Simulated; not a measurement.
# CeO2 (cotunnite type): the structure under pressure, part 2 of 4

The task, for CeO2 (cotunnite type): follow the structure under pressure.

DFT PBEsol, scalar-relativistic, plane waves, PAW.

## (3) Cell and atoms relaxed at 30 GPa

It takes the final geometry of step 2.

Input file input.yaml:

```yaml
crystal:
  lattice:
    - [5.7571402257, 0.0, 0.0]
    - [0.0, 3.509588244, 0.0]
    - [0.0, 0.0, 6.6635560978]
  atoms:
    - { symbol: Ce, position: [0.2513382131, 0.25, 0.1067723063] }
    - { symbol: Ce, position: [0.7513382131, 0.25, 0.3932276937] }
    - { symbol: Ce, position: [0.7486617869, 0.75, 0.8932276937] }
    - { symbol: Ce, position: [0.2486617869, 0.75, 0.6067723063] }
    - { symbol: O, position: [0.3597543611, 0.25, 0.4285506914] }
    - { symbol: O, position: [0.8597543611, 0.25, 0.0714493086] }
    - { symbol: O, position: [0.6402456389, 0.75, 0.5714493086] }
    - { symbol: O, position: [0.1402456389, 0.75, 0.9285506914] }
    - { symbol: O, position: [0.0244515095, 0.75, 0.3336434442] }
    - { symbol: O, position: [0.5244515095, 0.75, 0.1663565558] }
    - { symbol: O, position: [0.9755484905, 0.25, 0.6663565558] }
    - { symbol: O, position: [0.4755484905, 0.25, 0.8336434442] }
scf:
  occupations: { method: fixed }
output:
  forces: true
  stress: true
  eigenvalues: true
hamiltonian:
  xc: pbesol
basis:
  ecutwfc: 560
kpoints:
  mp_grid: { grid: [5, 8, 4] }
relax:
  f_tol: 0.005
  max_steps: 60
  cell: { stress_tol: 0.03, p_target: 30 }
```

Run with:

```sh
> dft run input.yaml --threads 8 --pin off --max-ram 24576MiB --backend cpu --events-out ev --progress --plain --runs-dir out
```

Log:

```text
Warning: RAYON_NUM_THREADS=8 ignored (pool sized by the plan → 8); use --threads N
Engine: dft, x86_64-unknown-linux-gnu
Pseudopotentials: kind: paw
Pseudopotential: Ce, paw, valence charge 12, recommended cutoff 420 eV (normal), Ce.paw
Pseudopotential: O, paw, valence charge 6, recommended cutoff 420 eV (normal), O.paw
Functional definition: PBEsol
  exchange = pbesol_x
  correlation = pbesol_c
Crystal: 12 atoms, lattice volume = 134.638 Å³
Basis set: ecut = 560 eV, 4023 PW (Γ), exchange–correlation on 90×60×108 points (8 copies of the dense FFT grid, shifted against one another)
Bands: 60, of which v1, the nominal top of the filled ones, is band 48 counted from 1 (47 counted from 0)
Symmetry: 8 space group operations
Space group: Pnma (ITA 62), of the structure as read, at distance tolerance 5.1e-5 Å
k-points: 45 of 160
Non-local potential: Ce, projectors of the file, l = 0: 3, l = 1: 2, l = 2: 2, l = 3: 3
Non-local potential: O, projectors of the file, l = 0: 2, l = 1: 2, l = 2: 1
PAW form: soft (Blöchl's): semilocal exchange-correlation on the pseudo side does not see the compensation charge
PAW frozen core: Ce, regenerated for the run's functional, and the local potential with it (the file was generated under x = pbe(κ = 0.804, μ = 0.2195149727645171), c = pbe(β = 0.06672455060314922))
PAW frozen core: O, regenerated for the run's functional, and the local potential with it (the file was generated under x = pbe(κ = 0.804, μ = 0.2195149727645171), c = pbe(β = 0.06672455060314922))
PAW one-centre angular grid: Ce, 590 points (default); XC on 64 Gauss nodes
PAW one-centre angular grid: O, 110 points (default); XC on 64 Gauss nodes
Initial density: superposition of atomic densities (neutral atoms: chi_scale 0, normalization atom), corrected by the library's trained network
Initial wavefunctions: pseudopotential atomic-orbital guess
Functional: x = pbesol(κ = 0.804, μ = 0.12345679012345678), c = pbesol(β = 0.046)
SCF iter   1: F=—  HF=-30445.599365 eV  |F-HF|=—  |Δ(HF+E_count)|=         —  Δρ=2.60e-2  dr2=8.42e-1  ethr=1.77e-3  ⟨swp⟩=3.0  Hψ=9952  notcnv=0  defer=173
preconditioner: auto → Resta (q_TF=auto, 2.579 Å⁻¹)  ε∞=9.6  [insulator: Δε(μ)=1.285 eV  Ē_g=10.216 eV  n_scr=38 (ndim 8)  ℏωp=30.0 eV  f_vac=0.005  ε∞_Penn≈9.6]
SCF iter   2: F=—  HF=-30445.593398 eV  |F-HF|=—  |Δ(HF+E_count)|=   5.97e-3  Δρ=2.36e-2  dr2=7.86e-1  ethr=8.77e-4  ⟨swp⟩=3.1  Hψ=5220  notcnv=0  defer=343
SCF iter   3: F=—  HF=-30445.482895 eV  |F-HF|=—  |Δ(HF+E_count)|=   1.11e-1  Δρ=4.70e-3  dr2=1.88e-2  ethr=8.18e-4  ⟨swp⟩=2.9  Hψ=3835  notcnv=0  defer=365
SCF iter   4: F=—  HF=-30445.480412 eV  |F-HF|=—  |Δ(HF+E_count)|=   2.48e-3  Δρ=2.68e-3  dr2=8.85e-3  ethr=1.96e-5  ⟨swp⟩=3.4  Hψ=5172  notcnv=0  defer=450
SCF iter   5: F=—  HF=-30445.479475 eV  |F-HF|=—  |Δ(HF+E_count)|=   9.38e-4  Δρ=9.85e-4  dr2=9.40e-4  ethr=9.22e-6  ⟨swp⟩=3.0  Hψ=3720  notcnv=0  defer=449
SCF iter   6: F=—  HF=-30445.479594 eV  |F-HF|=—  |Δ(HF+E_count)|=   1.19e-4  Δρ=8.18e-4  dr2=9.41e-4  ethr=9.79e-7  ⟨swp⟩=3.3  Hψ=5108  notcnv=0  defer=450
SCF iter   7: F=—  HF=-30445.479481 eV  |F-HF|=—  |Δ(HF+E_count)|=   1.13e-4  Δρ=2.76e-4  dr2=1.13e-4  ethr=9.79e-7  ⟨swp⟩=2.1  Hψ=3018  notcnv=0  defer=450
SCF iter   8: F=—  HF=-30445.479465 eV  |F-HF|=—  |Δ(HF+E_count)|=   1.63e-5  Δρ=4.50e-5  dr2=3.70e-6  ethr=1.17e-7  ⟨swp⟩=2.0  Hψ=3816  notcnv=0  defer=443
SCF iter   9: F=—  HF=-30445.479734 eV  |F-HF|=—  |Δ(HF+E_count)|=   2.69e-4  Δρ=8.27e-6  dr2=6.10e-8  ethr=1.04e-10  ⟨swp⟩=13.7  Hψ=17214  notcnv=0
SCF iter  10: F=-30445.479734 eV  HF=-30445.479734 eV  |F-HF|=5.45e-9  |Δ(HF+E_count)|=   7.73e-9  Δρ=2.22e-6  dr2=7.09e-9  ethr=6.36e-11  ⟨swp⟩=3.3  Hψ=10899  notcnv=0
SCF 1 converged in 10 iterations: F = -30445.479734 eV  dr2 = 7.09e-9
relax step   1: F+E_penalty+E_count = -30445.47973356 eV  Δ(F+E_penalty+E_count) = +0.000e0 eV  max|allowed force component| = 2.004e-3 eV/Å  Δτ_max = 0.0000 Å  P = +19.988 GPa  Ω = 134.638 Å³  (10 SCF iters, dr2 threshold 1.00e-7 eV, accepted)
Crystal: 12 atoms, lattice volume = 124.637 Å³
Basis set: ecut = 560 eV, 3753 PW (Γ), exchange–correlation on 90×60×108 points (8 copies of the dense FFT grid, shifted against one another)
Initial density: handed on by an earlier stage of this run
Initial wavefunctions: those handed on with the density
iter 1 solved again at ethr=4.57e-4 eV; its pass at ethr=3.10e-3 eV (dr2=4.39e-1 eV) is discarded
SCF iter   1: F=—  HF=-30443.577127 eV  |F-HF|=—  |Δ(HF+E_count)|=         —  Δρ=2.17e-2  dr2=4.61e-1  ethr=4.57e-4  ⟨swp⟩=2.0  Hψ=12483  notcnv=0  defer=368
preconditioner: auto → Resta (q_TF=auto, 2.612 Å⁻¹)  ε∞=9.2  [insulator: Δε(μ)=1.800 eV  Ē_g=10.907 eV  n_scr=38 (ndim 8)  ℏωp=31.2 eV  f_vac=0.005  ε∞_Penn≈9.2]
SCF iter   2: F=—  HF=-30443.548116 eV  |F-HF|=—  |Δ(HF+E_count)|=   2.90e-2  Δρ=1.66e-2  dr2=3.85e-1  ethr=4.57e-4  ⟨swp⟩=4.9  Hψ=5845  notcnv=0  defer=419
SCF iter   3: F=—  HF=-30443.500575 eV  |F-HF|=—  |Δ(HF+E_count)|=   4.75e-2  Δρ=4.54e-3  dr2=1.47e-2  ethr=4.01e-4  ⟨swp⟩=3.4  Hψ=3881  notcnv=0  defer=288
SCF iter   4: F=—  HF=-30443.496773 eV  |F-HF|=—  |Δ(HF+E_count)|=   3.80e-3  Δρ=1.70e-3  dr2=4.35e-3  ethr=1.53e-5  ⟨swp⟩=4.3  Hψ=4735  notcnv=0  defer=449
SCF iter   5: F=—  HF=-30443.496244 eV  |F-HF|=—  |Δ(HF+E_count)|=   5.29e-4  Δρ=3.79e-4  dr2=1.52e-4  ethr=4.53e-6  ⟨swp⟩=3.5  Hψ=4514  notcnv=0  defer=450
SCF iter   6: F=—  HF=-30443.496445 eV  |F-HF|=—  |Δ(HF+E_count)|=   2.01e-4  Δρ=4.05e-4  dr2=2.09e-4  ethr=1.59e-7  ⟨swp⟩=2.5  Hψ=4926  notcnv=0  defer=450
SCF iter   7: F=—  HF=-30443.496422 eV  |F-HF|=—  |Δ(HF+E_count)|=   2.33e-5  Δρ=1.70e-4  dr2=3.44e-5  ethr=1.59e-7  ⟨swp⟩=2.0  Hψ=3305  notcnv=0  defer=450
SCF iter   8: F=-30443.496417 eV  HF=-30443.496417 eV  |F-HF|=5.68e-9  |Δ(HF+E_count)|=   4.64e-6  Δρ=1.58e-5  dr2=2.12e-7  ethr=1.25e-9  ⟨swp⟩=21.5  Hψ=24464  notcnv=0
SCF 2 converged in 8 iterations: F = -30443.496417 eV  dr2 = 2.12e-7
relax step   2: F+E_penalty+E_count = -30443.49641690 eV  Δ(F+E_penalty+E_count) = +1.983e0 eV  max|allowed force component| = 3.365e-1 eV/Å  Δτ_max = 0.0554 Å  P = +44.461 GPa  Ω = 124.637 Å³  energy of the carried Pulay correction = +1.575e-3 eV  (8 SCF iters, dr2 threshold 1.20e-6 eV, rejected (line search))
Crystal: 12 atoms, lattice volume = 130.364 Å³
Basis set: ecut = 560 eV, 3933 PW (Γ), exchange–correlation on 90×60×108 points (8 copies of the dense FFT grid, shifted against one another)
iter 1 solved again at ethr=2.63e-4 eV; its pass at ethr=3.10e-3 eV (dr2=2.52e-1 eV) is discarded
SCF iter   1: F=—  HF=-30444.864273 eV  |F-HF|=—  |Δ(HF+E_count)|=         —  Δρ=1.51e-2  dr2=2.48e-1  ethr=2.63e-4  ⟨swp⟩=2.3  Hψ=12153  notcnv=0  defer=410
preconditioner: auto → Resta (q_TF=auto, 2.593 Å⁻¹)  ε∞=9.7  [insulator: Δε(μ)=1.393 eV  Ē_g=10.358 eV  n_scr=38 (ndim 8)  ℏωp=30.5 eV  f_vac=0.005  ε∞_Penn≈9.7]
SCF iter   2: F=—  HF=-30444.858798 eV  |F-HF|=—  |Δ(HF+E_count)|=   5.48e-3  Δρ=1.26e-2  dr2=2.27e-1  ethr=2.58e-4  ⟨swp⟩=4.8  Hψ=5659  notcnv=0  defer=431
SCF iter   3: F=—  HF=-30444.827666 eV  |F-HF|=—  |Δ(HF+E_count)|=   3.11e-2  Δρ=2.96e-3  dr2=7.39e-3  ethr=2.37e-4  ⟨swp⟩=2.9  Hψ=3814  notcnv=0  defer=285
SCF iter   4: F=—  HF=-30444.825458 eV  |F-HF|=—  |Δ(HF+E_count)|=   2.21e-3  Δρ=9.06e-4  dr2=9.99e-4  ethr=7.69e-6  ⟨swp⟩=3.9  Hψ=4970  notcnv=0  defer=450
SCF iter   5: F=—  HF=-30444.825286 eV  |F-HF|=—  |Δ(HF+E_count)|=   1.71e-4  Δρ=3.88e-4  dr2=1.55e-4  ethr=1.04e-6  ⟨swp⟩=2.8  Hψ=4933  notcnv=0  defer=445
SCF iter   6: F=—  HF=-30444.825271 eV  |F-HF|=—  |Δ(HF+E_count)|=   1.53e-5  Δρ=1.72e-4  dr2=3.49e-5  ethr=1.62e-7  ⟨swp⟩=3.0  Hψ=5554  notcnv=0  defer=450
SCF iter   7: F=—  HF=-30444.825299 eV  |F-HF|=—  |Δ(HF+E_count)|=   2.80e-5  Δρ=8.19e-5  dr2=6.94e-6  ethr=3.64e-8  ⟨swp⟩=2.8  Hψ=5018  notcnv=0  defer=359
SCF iter   8: F=—  HF=-30444.825509 eV  |F-HF|=—  |Δ(HF+E_count)|=   2.10e-4  Δρ=1.66e-5  dr2=3.46e-7  ethr=7.23e-9  ⟨swp⟩=3.0  Hψ=5419  notcnv=0  defer=329
SCF iter   9: F=—  HF=-30444.825509 eV  |F-HF|=—  |Δ(HF+E_count)|=   6.28e-9  Δρ=5.14e-6  dr2=3.32e-8  ethr=3.61e-10  ⟨swp⟩=3.0  Hψ=4798  notcnv=0  defer=328
SCF iter  10: F=—  HF=-30444.825509 eV  |F-HF|=—  |Δ(HF+E_count)|=   3.83e-9  Δρ=1.06e-6  dr2=1.39e-9  ethr=3.46e-11  ⟨swp⟩=3.0  Hψ=5355  notcnv=0  defer=327
SCF iter  11: F=—  HF=-30444.825509 eV  |F-HF|=—  |Δ(HF+E_count)|=  1.02e-10  Δρ=2.37e-7  dr2=7.00e-11  ethr=1.45e-12  ⟨swp⟩=2.7  Hψ=4191  notcnv=0  defer=327
SCF iter  12: F=-30444.825509 eV  HF=-30444.825509 eV  |F-HF|=2.91e-11  |Δ(HF+E_count)|=  1.46e-11  Δρ=7.14e-8  dr2=6.44e-12  ethr=1.00e-12  ⟨swp⟩=25.2  Hψ=22361  notcnv=0
the search or the solves at the SCF's close seem to have found levels that the self-consistency loop had missed (the run counts 4). By its estimate they hold under 1e-12 electrons; where the run keeps them, the occupations were computed again with them
SCF 3 converged in 12 iterations: F = -30444.825509 eV  dr2 = 6.44e-12
relax step   3: F+E_penalty+E_count = -30444.82550881 eV  Δ(F+E_penalty+E_count) = +6.542e-1 eV  max|allowed force component| = 5.624e-2 eV/Å  Δτ_max = 0.0143 Å  P = +29.455 GPa  Ω = 130.364 Å³  energy of the carried Pulay correction = +6.484e-4 eV  (12 SCF iters, accepted)
[... 11 lines left out ...]
relax step   4: F+E_penalty+E_count = -30444.76565505 eV  Δ(F+E_penalty+E_count) = +5.985e-2 eV  max|allowed force component| = 5.688e-2 eV/Å  Δτ_max = 0.0135 Å  P = +29.829 GPa  Ω = 130.041 Å³  energy of the carried Pulay correction = +6.978e-4 eV  (6 SCF iters, dr2 threshold 1.20e-6 eV, accepted)
[... 11 lines left out ...]
relax step   5: F+E_penalty+E_count = -30444.77087534 eV  Δ(F+E_penalty+E_count) = -5.220e-3 eV  max|allowed force component| = 3.196e-3 eV/Å  Δτ_max = 0.0074 Å  P = +30.009 GPa  Ω = 130.061 Å³  energy of the carried Pulay correction = +6.941e-4 eV  (6 SCF iters, dr2 threshold 4.83e-7 eV, accepted)
[... 11 lines left out ...]
relax step   6: F+E_penalty+E_count = -30444.77157089 eV  Δ(F+E_penalty+E_count) = -6.956e-4 eV  max|allowed force component| = 8.298e-4 eV/Å  Δτ_max = 0.0005 Å  P = +30.000 GPa  Ω = 130.065 Å³  energy of the carried Pulay correction = +6.936e-4 eV  (6 SCF iters, dr2 threshold 4.06e-9 eV, accepted)
Basis set: ecut = 560 eV, 3933 PW (Γ), exchange–correlation on 90×54×108 points (8 copies of the dense FFT grid, shifted against one another)
Initial wavefunctions: pseudopotential atomic-orbital guess (no wavefunctions were taken with the density)
iter 1 solved again at ethr=6.64e-7 eV; its pass at ethr=3.10e-3 eV (dr2=6.37e-4 eV) is discarded
SCF iter   1: F=—  HF=-30444.770588 eV  |F-HF|=—  |Δ(HF+E_count)|=         —  Δρ=4.80e-5  dr2=2.84e-7  ethr=6.64e-7  ⟨swp⟩=3.1  Hψ=17509  notcnv=0  defer=450
eigensolver tolerance schedule: the retry pair's looser diagonalisation over-reported the residual by 2245.07 of it (diagonalisation noise at 0.93 of the residual, at the tolerance the schedule requests for it); recorded, not acted on — ethr = c·dr2/N_el stays at c = 1.0e-1
preconditioner: auto → Resta (q_TF=auto, 2.594 Å⁻¹)  ε∞=9.5  [insulator: Δε(μ)=1.515 eV  Ē_g=10.488 eV  n_scr=38 (ndim 8)  ℏωp=30.5 eV  f_vac=0.005  ε∞_Penn≈9.5]
SCF iter   2: F=—  HF=-30444.770822 eV  |F-HF|=—  |Δ(HF+E_count)|=   2.33e-4  Δρ=2.49e-5  dr2=7.91e-8  ethr=2.96e-10  ⟨swp⟩=3.7  Hψ=5622  notcnv=0  defer=361
SCF iter   3: F=—  HF=-30444.770822 eV  |F-HF|=—  |Δ(HF+E_count)|=   1.69e-7  Δρ=8.03e-6  dr2=6.62e-8  ethr=8.24e-11  ⟨swp⟩=2.7  Hψ=5283  notcnv=0  defer=359
SCF iter   4: F=—  HF=-30444.770822 eV  |F-HF|=—  |Δ(HF+E_count)|=   2.83e-9  Δρ=3.19e-6  dr2=1.01e-8  ethr=6.90e-11  ⟨swp⟩=2.0  Hψ=3584  notcnv=0  defer=360
SCF iter   5: F=—  HF=-30444.770822 eV  |F-HF|=—  |Δ(HF+E_count)|=  6.88e-10  Δρ=5.22e-7  dr2=1.26e-10  ethr=1.05e-11  ⟨swp⟩=2.1  Hψ=3629  notcnv=0  defer=359
SCF iter   6: F=-30444.770822 eV  HF=-30444.770822 eV  |F-HF|=1.46e-11  |Δ(HF+E_count)|=  1.82e-11  Δρ=1.75e-7  dr2=1.47e-11  ethr=1.00e-12  ⟨swp⟩=15.0  Hψ=15200  notcnv=0
SCF 7 converged in 6 iterations: F = -30444.770822 eV  dr2 = 1.47e-11
relax step   7: F+E_penalty+E_count = -30444.77082201 eV  Δ(F+E_penalty+E_count) = +7.489e-4 eV  max|allowed force component| = 8.342e-4 eV/Å  Δτ_max = 0.0000 Å  P = +30.004 GPa  Ω = 130.065 Å³  stress off target by 8.44e-3 GPa  SCF on the basis re-selected at this cell (its energy is not comparable with the rows above)  (6 SCF iters)
basis re-selected at this cell: Δ(F+E_penalty+E_count) = +7.489e-4 eV, ΔP = +0.003 GPa vs the last step (what re-selecting the basis moved, of the pressure what is left beyond the Pulay correction that the steps carried, after the strain that the cell walked since its last selection, with what the two solves' SCF thresholds leave and, on support functions, any second-order correction that the steps lacked; it is no measure of the basis error at this ecutwfc). The dense FFT grid was sized anew with the basis: this SCF ran on 45×27×54 points, the steps before it on 45×30×54, so part of this shift can come from that change (see relax.cell in the input reference). This SCF's stress stands 8.44e-3 GPa from its target on what of the cell is left free (relax.cell.stress_tol is 3.00e-2 GPa) and its largest allowed force component is 8.34e-4 eV/Å (relax.f_tol is 5.00e-3 eV/Å): within both
SCF converged after 6 iterations
Free energy (F): -30444.770822 eV
Harris-Foulkes:  -30444.770822 eV  (|F-HF|=1.46e-11)
Internal energy: -30444.770822 eV  (E = F + TS)
E sigma→0 (E₀):  -30444.770822 eV
Fermi energy:    15.172870 eV
--- Per-component energies (eV) ---
  E_band       = 438.546587
  E_kinetic    = 3000.157993
  E_local      = -2714.995087  (includes V_loc(G=0)·N_el)
  E_nonlocal   = 129.606619
  E_hartree    = 973.265863
  E_xc         = -1521.192615
  E_vxc        = -1802.816059  (∫ρ·V_xc dr)
  E_paw        = -22739.948155  (= ΣΔE_a)
  E_vpaw       = -119.943418  (= ΣTr[D̂ρ^β])
  E_aug_tail   = 0.004882  (compensation charges beyond the density's cutoff)
  E_ewald      = -7572.857806
  E_core_change = 1.187485  (= ΣΔE_core)
  E_smearing   = -0.000000  (= −TS)
  E_closure    = 0.000000  (closes the sum)
  Σ components = -30444.770822   (vs F -30444.770822, Δ=0.00e0)
--- Forces (eV/Å), atoms counted from 1 ---
  atom   1  Ce    -0.00031058    -0.00000000    -0.00064023
  atom   2  Ce    -0.00031058    -0.00000000     0.00064023
  atom   3  Ce     0.00031058     0.00000000     0.00064023
  atom   4  Ce     0.00031058     0.00000000    -0.00064023
  atom   5  O      0.00002778    -0.00000000     0.00083416
  atom   6  O      0.00002778    -0.00000000    -0.00083416
  atom   7  O     -0.00002778     0.00000000    -0.00083416
  atom   8  O     -0.00002778     0.00000000     0.00083416
  atom   9  O      0.00012189    -0.00000000    -0.00020204
  atom  10  O      0.00012189    -0.00000000     0.00020204
  atom  11  O     -0.00012189     0.00000000     0.00020204
  atom  12  O     -0.00012189     0.00000000    -0.00020204
  max |Σ_I F_I| component: 1.21e-17 eV/Å
--- Stress (GPa, compression-positive) ---
       30.001771       0.000000       0.000000
        0.000000      30.000612       0.000000
        0.000000       0.000000      30.008443
  P = ⅓ Tr σ = 30.0036 GPa (300.036 kbar)
--- Band table (eV; the first three rows and the last of 45) ---
  k-point 0: bands = ["-17.8792", "-17.4450", "-17.3854", "-17.3793", "-5.2928", "-4.6949", "-3.9096", "-3.3255", "-2.6631", "-2.0390", "-1.7846", "-1.4283", "-0.4829", "-0.3686", "0.1224", "0.1947", "0.2333", "0.3166", "0.4001", "0.8071", "1.8438", "2.2769", "3.0139", "3.4158", "10.6424", "10.7586", "10.8705", "10.9212", "11.1560", "11.4049", "11.4338", "11.4650", "11.9773", "12.0821", "12.1102", "12.1231", "12.5006", "12.5424", "13.1866", "13.2242", "13.3219", "13.3444", "13.8046", "13.8943", "14.2371", "14.8891", "15.0205", "15.1729", "16.7243", "16.8205", "16.9290", "16.9384", "16.9428", "17.0890", "17.1453", "17.1511", "17.1850", "17.2192", "17.2289", "17.2312"]
  k-point 1: bands = ["-17.8320", "-17.5517", "-17.3659", "-17.3436", "-5.1097", "-4.4362", "-3.9003", "-3.7286", "-2.6702", "-2.5026", "-2.0347", "-1.4217", "-0.4139", "-0.0067", "0.2600", "0.3221", "0.3393", "0.3857", "0.4708", "0.8724", "2.0619", "2.1928", "2.6682", "3.2452", "10.6371", "10.8744", "10.9221", "10.9810", "11.0884", "11.1291", "11.1635", "11.7443", "11.9692", "12.0584", "12.2360", "12.3857", "12.4476", "12.8212", "12.8425", "13.2294", "13.3726", "13.6924", "13.7341", "13.8101", "14.3415", "14.8240", "14.8297", "14.8745", "16.6938", "16.7866", "16.9519", "17.0126", "17.0569", "17.1021", "17.1264", "17.1457", "17.1918", "17.2179", "17.2235", "17.2437"]
  k-point 2: bands = ["-17.7073", "-17.7073", "-17.3415", "-17.3415", "-4.6072", "-4.6072", "-3.7061", "-3.7061", "-3.2124", "-3.2124", "-1.5552", "-1.5552", "-0.2311", "-0.2311", "0.2489", "0.2489", "0.3152", "0.3152", "1.4572", "1.4572", "1.7850", "1.7850", "2.7824", "2.7824", "10.6511", "10.6511", "10.9190", "10.9190", "11.2440", "11.2440", "11.6329", "11.6329", "11.7369", "11.7369", "12.4446", "12.4446", "12.5330", "12.5330", "13.2851", "13.2851", "13.5084", "13.5084", "13.9836", "13.9836", "14.3576", "14.3576", "14.6715", "14.6715", "16.7184", "16.7184", "17.0105", "17.0105", "17.1262", "17.1262", "17.1797", "17.1797", "17.2102", "17.2102", "17.2163", "17.2163"]
  k-point 44: bands = ["-17.3616", "-17.3616", "-17.2982", "-17.2982", "-4.9511", "-4.9511", "-4.7115", "-4.7115", "-2.3139", "-2.3139", "-2.1432", "-2.1432", "-0.6555", "-0.6555", "-0.4908", "-0.4908", "0.1522", "0.1522", "0.4209", "0.4209", "2.5735", "2.5735", "2.8734", "2.8734", "10.6150", "10.6150", "10.6195", "10.6195", "11.6559", "11.6559", "11.8967", "11.8967", "12.7034", "12.7034", "12.7805", "12.7805", "13.3443", "13.3443", "13.4030", "13.4030", "14.0267", "14.0267", "14.0881", "14.0881", "14.3900", "14.3900", "14.6037", "14.6037", "16.8815", "16.8815", "16.9391", "16.9391", "17.0217", "17.0217", "17.0370", "17.0370", "17.2122", "17.2122", "17.2566", "17.2566"]
--- Relaxed structure (6 steps of the walk, 5 accepted, 1 SCFs on fresh bases) ---
  F+E_penalty+E_count = -30444.77082201 eV   max|allowed force component| = 8.342e-4 eV/Å   (the final SCF, on the basis selected at the relaxed cell)
  cell:  # Å, volume = 130.0648 Å³
    - [5.680895622006021, 4.326675038611896e-34, -3.7005389936763724e-83]
    - [2.63756782982896e-34, 3.4677855128821053, -4.113464697151519e-18]
    - [-4.2831593829140506e-83, -7.810119267594923e-18, 6.60223116208679]
  atoms:
    - { symbol: Ce, position: [0.2513411899316812, 0.25, 0.1090816162205143] }
    - { symbol: Ce, position: [0.7513411899316812, 0.25, 0.3909183837794857] }
    - { symbol: Ce, position: [0.7486588100683189, 0.75, 0.8909183837794856] }
    - { symbol: Ce, position: [0.24865881006831875, 0.75, 0.609081616220514] }
    - { symbol: O, position: [0.3587313065010076, 0.25, 0.42990586800195035] }
    - { symbol: O, position: [0.8587313065010077, 0.25, 0.07009413199804958] }
    - { symbol: O, position: [0.6412686934989923, 0.75, 0.5700941319980496] }
    - { symbol: O, position: [0.1412686934989923, 0.75, 0.9299058680019501] }
    - { symbol: O, position: [0.026105124650276316, 0.75, 0.33092816216134974] }
    - { symbol: O, position: [0.5261051246502761, 0.75, 0.16907183783865015] }
    - { symbol: O, position: [0.9738948753497236, 0.25, 0.66907183783865] }
    - { symbol: O, position: [0.4738948753497238, 0.25, 0.8309281621613498] }
```

Run time: 18 s. Hardware: 8 threads of AMD EPYC 9R45 (Zen 5), shared host; peak memory 1.2 GiB.

The steps of the relaxation:

| step | energy from step 1 (eV/cell) | largest force component (eV/Å) | pressure (GPa) | volume (Å³) |
| --- | --- | --- | --- | --- |
| 1 | 0.0000 | 0.0020 | 19.99 | 134.64 |
| 2 | 1.9833 | 0.3365 | 44.46 | 124.64 |
| 3 | 0.6542 | 0.0562 | 29.46 | 130.36 |
| 4 | 0.7141 | 0.0569 | 29.83 | 130.04 |
| 5 | 0.7089 | 0.0032 | 30.01 | 130.06 |
| 6 | 0.7082 | 0.0008 | 30.00 | 130.06 |
| 7 | 0.7089 | 0.0008 | 30.00 | 130.06 |

Step 1 is the start. Step 7 repeats the geometry before it on a plane-wave basis chosen anew for that cell, so its energy need not be comparable with the rows above. Step 2 was tried and not accepted.

«Before» is this run's own start.

|  | before | after | change |
| --- | --- | --- | --- |
| a (Å) | 5.757 | 5.681 | -1.3 % |
| b (Å) | 3.510 | 3.468 | -1.2 % |
| c (Å) | 6.664 | 6.602 | -0.9 % |
| volume (Å³/atom) | 11.22 | 10.84 | -3.4 % |
| shortest distance (Å) | 2.213 | 2.190 | -1.0 % |
| space group (0.01 Å) | Pnma | Pnma | same |

Forces and stress were held to the start's 8 operations: a distortion of lower symmetry was not tested.

(Continued in part 3 of 4.)
